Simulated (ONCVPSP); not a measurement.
# An ONCV potential for Mo, from input to tests

Aim: build the potential from the settings below, then test how well it stands in for the atom: other configurations, scattering, ghost states and the plane-wave cutoff that it needs.

Program: ONCVPSP 4.0.1.1 (patched build). Reference atom: PBE, scalar-relativistic, spherical and spin-unpolarised. All values are calculated.

## (1) Starting point

The settings as typed:

| Item | Value |
| --- | --- |
| element | molybdenum (Mo, Z = 42) |
| type | optimised norm-conserving Vanderbilt (ONCV) |
| frozen core | [Ar] 3d10 |
| valence charge | 14 |
| reference configuration | 4s2 4p6 4d5 5s1 |
| partial waves | 4s+5s: rc 2.10 bohr, ncon 4, nbas 8, qcut 4.8 1/bohr, 2 projectors; 4p: rc 1.26 bohr, ncon 5, nbas 9, qcut 8.2 1/bohr, 1 projector; 4d: rc 2.35 bohr, ncon 4, nbas 9, qcut 7.9 1/bohr, 1 projector |
| local potential | polynomial inside 1.26 bohr (lpopt 4, dvloc0 6 Ha) |
| core correction | Teter function, fcfact 4.5, rcfact 1.55 |

The nodes and maxima of the atom's own shells, from an earlier all-electron run, set the scale for the radii.

All-electron outer shells of the reference configuration (PBE, scalar-relativistic, ld1.x):

| shell | level (eV) | outermost node (bohr) | outermost maximum (bohr) |
| --- | --- | --- | --- |
| 3d | -220.98 | – | 0.32 |
| 4s | -64.35 | 0.51 | 0.99 |
| 4p | -38.49 | 0.52 | 1.08 |
| 5s | -4.09 | 1.34 | 2.93 |
| 4d | -3.75 | 0.53 | 1.38 |
| 5p | -1.04 | 1.54 | 4.11 |

## (2) The generation run

The input, Mo.dat:

```
# ATOM AND REFERENCE CONFIGURATION
# atsym  z   nc   nv     iexc    psfile
  Mo 42.00    6    4        4      upf
#
#   n    l    f
    1    0    2.00
    2    0    2.00
    2    1    6.00
    3    0    2.00
    3    1    6.00
    3    2   10.00
    4    0    2.00
    4    1    6.00
    4    2    5.00
    5    0    1.00
#
# PSEUDOPOTENTIAL AND OPTIMIZATION
# lmax
    2
#
#   l,   rc,      ep,       ncon, nbas, qcut
    0    2.10    0.00    4    8    4.80
    1    1.26    0.00    5    9    8.20
    2    2.35    0.00    4    9    7.90
#
# LOCAL POTENTIAL
# lloc, lpopt,  rc(5),   dvloc0
    4    4    1.26    6.00
#
# VANDERBILT-KLEINMAN-BYLANDER PROJECTORs
# l, nproj, debl
    0    2    3.20
    1    1    0.50
    2    1    3.70
#
# MODEL CORE CHARGE
# icmod, fcfact, rcfact
    3    4.50    1.55
#
# LOG DERIVATIVE ANALYSIS
# epsh1, epsh2, depsh
   -4.00    5.00    0.02
#
# OUTPUT GRID
# rlmax, drl
    6.00    0.01
#
# TEST CONFIGURATIONS
# ncnf
    4
# nvcnf
#   n    l    f
    4
    4    0    2.00
    4    1    6.00
    4    2    5.00
    5    0    0.00
#
    4
    4    0    2.00
    4    1    6.00
    4    2    4.00
    5    0    0.00
#
    4
    4    0    2.00
    4    1    6.00
    4    2    3.00
    5    0    0.00
#
    5
    4    0    2.00
    4    1    6.00
    4    2    5.00
    5    0    0.00
    5    1    1.00
#
```

Run with:

```sh
$ oncvpsp.x < Mo.dat > Mo.out
```

What the program wrote to Mo.out (without the consistency checks and plot data):

```text
ONCVPSP  (Optimized Norm-Conservinng Vanderbilt PSeudopotential)
scalar-relativistic version 4.0.1.1, modified

#   n    l    f        energy (Ha)
    1    0    2.00    -7.2847040E+02
    2    0    2.00    -1.0288456E+02
    2    1    6.00    -9.1975058E+01
    3    0    2.00    -1.7512271E+01
    3    1    6.00    -1.3936975E+01
    3    2   10.00    -8.1208295E+00
    4    0    2.00    -2.3647141E+00
    4    1    6.00    -1.4143201E+00
    4    2    5.00    -1.3792070E-01
    5    0    1.00    -1.5018184E-01

Reference configufation results
  iterations    29
  all-electron total energy (Ha)   -4.04861934D+03

Begin loop to  construct optimized pseudo wave functions
and semi-local pseudopoentials for all angular momenta

Calculating optimized projector #   1

 for l=   0

    Fraction of norm inside rc  0.983683
    Optimizing pswf for qcut=   4.79 a_B^-1,  ecut=  11.48 Ha
    Residual kinetic energy error=  1.59D-05 Ha

    Energy error per electron        Cutoff
         Ha          eV             Ha
         0.01000     0.27211        4.58
         0.00100     0.02721        5.99
         0.00010     0.00272        7.38
         0.00001     0.00027       17.46

Calculating optimized projector #   2

 for l=   0

    Fraction of norm inside rc  0.099393
    Optimizing pswf for qcut=   4.79 a_B^-1,  ecut=  11.48 Ha
    Residual kinetic energy error=  7.09D-05 Ha

    Energy error per electron        Cutoff
         Ha          eV             Ha
         0.01000     0.27211        3.49
         0.00100     0.02721        5.23
         0.00010     0.00272       10.87
         0.00001     0.00027       41.26

Calculating optimized projector #   1

 for l=   1

    Fraction of norm inside rc  0.573298
    Optimizing pswf for qcut=   8.20 a_B^-1,  ecut=  33.61 Ha
    Residual kinetic energy error=  4.62D-04 Ha

    Energy error per electron        Cutoff
         Ha          eV             Ha
         0.01000     0.27211       22.71
         0.00100     0.02721       30.90
         0.00010     0.00272       80.54
         0.00001     0.00027      153.11

Calculating optimized projector #   1

 for l=   2

    Fraction of norm inside rc  0.720323
    Optimizing pswf for qcut=   7.90 a_B^-1,  ecut=  31.18 Ha
    Residual kinetic energy error=  2.45D-09 Ha

    Energy error per electron        Cutoff
         Ha          eV             Ha
         0.01000     0.27211       12.96
         0.00100     0.02721       17.08
         0.00010     0.00272       20.62
         0.00001     0.00027       23.52

Construct Vanderbilt / Kleinmman-Bylander projectors

B matrix Hermiticity error, ll=   0
   1   2    1.8372E-04

  Orthonormal projector coefficients -1.8742E+00  1.2517E+00

Model core correction analysis
  based on d2Exc/dn_idn_j

d2excae - all-electron derivatives

   -3.422041D-02   -3.019414D-02   -1.491491D-02   -1.785671D-03
   -3.019437D-02   -2.833954D-02   -1.654481D-02   -2.282650D-03
   -1.491511D-02   -1.654491D-02   -1.787480D-02   -1.123447D-02
   -1.785472D-03   -2.282057D-03   -1.123160D-02   -2.759604D-02

d2excps - pseudofunction derivatives with no core correction

   -5.198635D-02   -3.127809D-02   -1.429857D-02   -3.412650D-03
   -3.127785D-02   -3.124301D-02   -1.756195D-02   -2.335028D-03
   -1.429831D-02   -1.756209D-02   -1.839187D-02   -1.121120D-02
   -3.415146D-03   -2.334461D-03   -1.120833D-02   -2.771967D-02

rms 2nd derivative error    4.574583E-03

rmatch, rhocmatch    0.7575   11.1509

Teter function model core charge with specified parameters

d2excps - pseudofunction derivatives with core correction

   -2.807788D-02   -2.340809D-02   -1.213338D-02   -1.663060D-03
   -2.340790D-02   -2.613894D-02   -1.607369D-02   -1.879802D-03
   -1.213331D-02   -1.607374D-02   -1.798394D-02   -1.108874D-02
   -1.662835D-03   -1.879196D-03   -1.108588D-02   -2.758266D-02

rms 2nd derivative error    3.072139E-03

Pseudoatom total energy  -68.718511

Diagnostic tests using Vanderbilt-Kleinman-Bylander pseudopotentials
  1 or more projectors used as specified by nproj input data

   l    rcore       rmatch      e in        delta e   norm test  slope test

   0   2.1068895   2.1708593  -2.3647141   0.0000015   1.0001785   1.0001614
   0   2.1068895   2.1708593  -0.1501818   0.0000008   1.0000116   1.0000079

   1   1.2671073   1.3055795  -1.4143201  -0.0000214   0.9999976   1.0000316

   2   2.3604967   2.4321665  -0.1379207  -0.0000004   0.9999995   1.0000035

 Testing for bound ghosts
   n   l    E NL Schr. Eq   E Basis Diag.   E Cutoff

   1   0       -2.364713       -2.364699     59.80
   2   0       -0.150181       -0.127469     59.80

   2   1       -1.414341       -1.413104    188.08

   3   2       -0.137921       -0.136819     61.85

 Testing for highly-localized positive-energy ghosts
       l    <radius>/rc     E Basis Diag.   E Cutoff

Test configuration 0

   n   l     f        eae           eps        diff
   1   0  2.0000 -728.47039780
   2   0  2.0000 -102.88456092
   2   1  6.0000  -91.97505839
   3   0  2.0000  -17.51227143
   3   1  6.0000  -13.93697492
   3   2 10.0000   -8.12082945
   4   0  2.0000   -2.36471407   -2.36471259    1.48D-06
   4   1  6.0000   -1.41432009   -1.41434147   -2.14D-05
   4   2  5.0000   -0.13792070   -0.13792113   -4.33D-07
   5   0  1.0000   -0.15018184   -0.15018100    8.44D-07

    Total energies and differences
      AE_ref= -4.04861934D+03  AE_tst= -4.04861934D+03  dif=  0.00D+00
      PS_ref= -6.87185111D+01  PS_tst= -6.87185111D+01  dif= -9.95D-14
      PSP excitation error=  9.95D-14

Test configuration 1

   n   l     f        eae           eps        diff
   1   0  2.0000 -728.71926635
   2   0  2.0000 -103.12951684
   2   1  6.0000  -92.22026278
   3   0  2.0000  -17.75824307
   3   1  6.0000  -14.18292710
   3   2 10.0000   -8.36647840
   4   0  2.0000   -2.61340332   -2.61536825   -1.96D-03
   4   1  6.0000   -1.66434364   -1.66481159   -4.68D-04
   4   2  5.0000   -0.38270971   -0.38271308   -3.37D-06

    Total energies and differences
      AE_ref= -4.04861934D+03  AE_tst= -4.04836612D+03  dif=  2.53D-01
      PS_ref= -6.87185111D+01  PS_tst= -6.84651766D+01  dif=  2.53D-01
      PSP excitation error= -1.18D-04

Test configuration 2

   n   l     f        eae           eps        diff
   1   0  2.0000 -729.15509199
   2   0  2.0000 -103.56975447
   2   1  6.0000  -92.66017218
   3   0  2.0000  -18.19629598
   3   1  6.0000  -14.62097519
   3   2 10.0000   -8.80496008
   4   0  2.0000   -3.04115194   -3.04286415   -1.71D-03
   4   1  6.0000   -2.08554804   -2.08585844   -3.10D-04
   4   2  4.0000   -0.76537044   -0.76530971    6.07D-05

    Total energies and differences
      AE_ref= -4.04861934D+03  AE_tst= -4.04779792D+03  dif=  8.21D-01
      PS_ref= -6.87185111D+01  PS_tst= -6.78969785D+01  dif=  8.22D-01
      PSP excitation error= -1.14D-04

Test configuration 3

   n   l     f        eae           eps        diff
   1   0  2.0000 -729.67518224
   2   0  2.0000 -104.09668637
   2   1  6.0000  -93.18668284
   3   0  2.0000  -18.71737570
   3   1  6.0000  -15.14202315
   3   2 10.0000   -9.32684735
   4   0  2.0000   -3.53901479   -3.54062090   -1.61D-03
   4   1  6.0000   -2.57322110   -2.57273396    4.87D-04
   4   2  3.0000   -1.20928239   -1.20848393    7.98D-04

    Total energies and differences
      AE_ref= -4.04861934D+03  AE_tst= -4.04681509D+03  dif=  1.80D+00
      PS_ref= -6.87185111D+01  PS_tst= -6.69144688D+01  dif=  1.80D+00
      PSP excitation error=  2.03D-04

Test configuration 4

   n   l     f        eae           eps        diff
   1   0  2.0000 -728.52007829
   2   0  2.0000 -102.93243705
   2   1  6.0000  -92.02299958
   3   0  2.0000  -17.56086872
   3   1  6.0000  -13.98555348
   3   2 10.0000   -8.16925317
   4   0  2.0000   -2.41482968   -2.41614917   -1.32D-03
   4   1  6.0000   -1.46494492   -1.46499928   -5.44D-05
   4   2  5.0000   -0.18489787   -0.18460127    2.97D-04
   5   1  1.0000   -0.06408568   -0.06418046   -9.48D-05

    Total energies and differences
      AE_ref= -4.04861934D+03  AE_tst= -4.04850393D+03  dif=  1.15D-01
      PS_ref= -6.87185111D+01  PS_tst= -6.86032502D+01  dif=  1.15D-01
      PSP excitation error=  1.52D-04
```

It took 4.9 s on 1 thread of Neoverse-N1, shared host.

All-electron and pseudo partial waves u(r) = r·R(r), from the program's wave files:

| r (bohr) | 4d AE | 4d PS |
| --- | --- | --- |
| 0.118 | -0.1642 | 0.0029 |
| 0.235 | -0.3349 | 0.0220 |
| 0.353 | -0.2846 | 0.0690 |
| 0.470 | -0.1044 | 0.1466 |
| 0.588 | 0.1108 | 0.2509 |
| 0.705 | 0.3065 | 0.3685 |
| 0.822 | 0.4652 | 0.4856 |
| 0.940 | 0.5841 | 0.5894 |
| 1.058 | 0.6642 | 0.6694 |
| 1.175 | 0.7118 | 0.7213 |
| 1.292 | 0.7346 | 0.7470 |
| 1.410 | 0.7390 | 0.7511 |
| 1.528 | 0.7299 | 0.7395 |
| 1.645 | 0.7119 | 0.7181 |
| 1.763 | 0.6877 | 0.6909 |
| 1.880 | 0.6600 | 0.6613 |
| 1.998 | 0.6300 | 0.6304 |
| 2.115 | 0.5994 | 0.5995 |
| 2.232 | 0.5687 | 0.5687 |
| 2.350 | 0.5383 | 0.5383 |
| 2.468 | 0.5086 | 0.5086 |
| 2.585 | 0.4803 | 0.4803 |
| 2.702 | 0.4531 | 0.4531 |
| 2.820 | 0.4269 | 0.4269 |
| 2.938 | 0.4020 | 0.4020 |
| 3.055 | 0.3785 | 0.3785 |

Densities times 4π (e/bohr³); a dash where the program caps the true core:

| r (bohr) | pseudo valence | true core | model core |
| --- | --- | --- | --- |
| 0.118 | 6.356 | – | 48.6 |
| 0.353 | 7.039 | – | 37.61 |
| 0.588 | 9.463 | – | 22.24 |
| 0.822 | 11.11 | 5.904 | 9.787 |
| 1.058 | 9.152 | 0.5688 | 2.971 |
| 1.292 | 5.635 | 0.05817 | 0.5569 |
| 1.528 | 3.031 | 0.006135 | 0.04234 |
| 1.763 | 1.589 | 0.0006831 | 3.231e-06 |
| 1.998 | 0.8651 | 7.933e-05 | 0.0009927 |
| 2.232 | 0.5053 | 9.593e-06 | 9.711e-05 |
| 2.468 | 0.3143 | 1.156e-06 | 3.16e-05 |
| 2.702 | 0.2074 | 1.413e-07 | 2.875e-05 |
| 2.938 | 0.1419 | 0 | 0 |

## (3) Transferability, from the output's test configurations

Excitation and ionisation energies from 4s2 4p6 4d5 5s1, with the error of the potential.

| valence configuration | charge | ΔE all-electron (eV) | error AE − PS (meV) |
| --- | --- | --- | --- |
| 4s2 4p6 4d5 5s0 | +1 | 6.890 | -3.2 |
| 4s2 4p6 4d4 5s0 | +2 | 22.352 | -3.1 |
| 4s2 4p6 4d3 5s0 | +3 | 49.096 | +5.5 |
| 4s2 4p6 4d5 5s0 5p1 | 0 | 3.141 | +4.1 |

## (4) Logarithmic derivatives

Taken from the files of the generation run. The phase is arctan(r·R′/R) of the radial function R, unwrapped, with energies in Ha. A pole is an energy at which the radial function vanishes at the test radius. The pseudo phase is shifted by a multiple of π to meet the all-electron one at the reference energy. Levels narrower than the energy grid can be missing from the poles. The last column is the largest difference on the grid between −0.5 and +0.5 Ha.

| channel | radius (bohr) | reference (Ha) | poles AE | poles PS | window around the reference with phases within 0.05 rad (Ha) | largest difference near zero (rad) |
| --- | --- | --- | --- | --- | --- | --- |
| s | 2.13 | -0.15 | -2.25, 3.09 | -2.25, 2.59 | below 2.6 | 0.005 |
| p | 1.28 | -1.41 | 1.97 | 1.87 | below 5.0 | 0.002 |
| d | 2.39 | -0.14 | 0.24, 3.92 | 0.25, 4.07 | below 1.4 | 0.001 |

Phases (rad) along the scan:

| E (Ha) | s AE | s PS | p AE | p PS |
| --- | --- | --- | --- | --- |
| -3.98 | 1.327 | 1.326 | 0.758 | 0.751 |
| -3.50 | 1.286 | 1.286 | 0.522 | 0.513 |
| -3.02 | 1.197 | 1.196 | 0.154 | 0.145 |
| -2.54 | 0.136 | 0.132 | -0.315 | -0.320 |
| -2.06 | -1.705 | -1.705 | -0.726 | -0.727 |
| -1.58 | -1.844 | -1.845 | -1.002 | -1.002 |
| -1.10 | -1.964 | -1.966 | -1.177 | -1.177 |
| -0.62 | -2.164 | -2.164 | -1.293 | -1.293 |
| -0.14 | -2.644 | -2.644 | -1.375 | -1.376 |
| 0.34 | -3.631 | -3.636 | -1.436 | -1.438 |
| 0.82 | -4.222 | -4.231 | -1.484 | -1.487 |
| 1.30 | -4.449 | -4.462 | -1.524 | -1.529 |
| 1.78 | -4.561 | -4.581 | -1.558 | -1.565 |
| 2.26 | -4.631 | -4.662 | -1.589 | -1.598 |
| 2.74 | -4.681 | -4.737 | -1.618 | -1.629 |
| 3.22 | -4.723 | -4.846 | -1.646 | -1.661 |
| 3.70 | -4.763 | -5.272 | -1.675 | -1.695 |
| 4.18 | -4.805 | -7.428 | -1.704 | -1.732 |
| 4.66 | -4.859 | -7.697 | -1.737 | -1.776 |

## (5) Plane-wave cutoff and ghosts

Read off the output, the cutoffs (Ha) at which the residual kinetic energy of the hardest occupied pseudo-wave falls to 1 and 0.1 mHa per electron: 31 Ha and 81 Ha.

The program's own ghost test: no bound ghost flagged; no localised positive-energy state flagged.

Cutoff (Ha) at which the first wave of each channel reaches a given error (Ha per electron):

| error | s | p | d |
| --- | --- | --- | --- |
| 1.0e-02 | 4.6 | 22.7 | 13.0 |
| 3.2e-03 | 5.3 | 27.1 | 15.1 |
| 1.0e-03 | 6.0 | 30.9 | 17.1 |
| 3.2e-04 | 6.7 | 35.8 | 18.9 |
| 1.0e-04 | 7.4 | 80.5 | 20.6 |
| 3.2e-05 | 9.2 | 136.6 | 22.1 |
| 1.0e-05 | 17.5 | 153.1 | 23.5 |

## (6) Results

```
                                                quantity                          value
  cutoffs for 1 and 0.1 mHa per electron, occupied waves                31 Ha and 81 Ha
                                            bound ghosts                     none found
                                          GHOST(+) flags             none at low energy
                            largest test error (AE − PS)  +5.5 meV, for 4s2 4p6 4d3 5s0
largest phase difference near zero energy, channels read                      0.005 rad
 rms error of d²Exc/dn², without and with the model core              4.57 and 3.07 mHa
```

By total energies transferability is good: the largest error is 5.5 meV on 49.1 eV, for 4s2 4p6 4d3 5s0. By its cutoff, 31 Ha for the looser tolerance, it is of middling hardness. The tighter tolerance needs 81 Ha, and converged work needs a cutoff nearer that. At the looser tolerance the 4p wave is the slowest; 4d needs 17 Ha. The program's ghost test flags no bound state. Near zero energy the phases of the channels with partial waves agree within 0.005 rad.
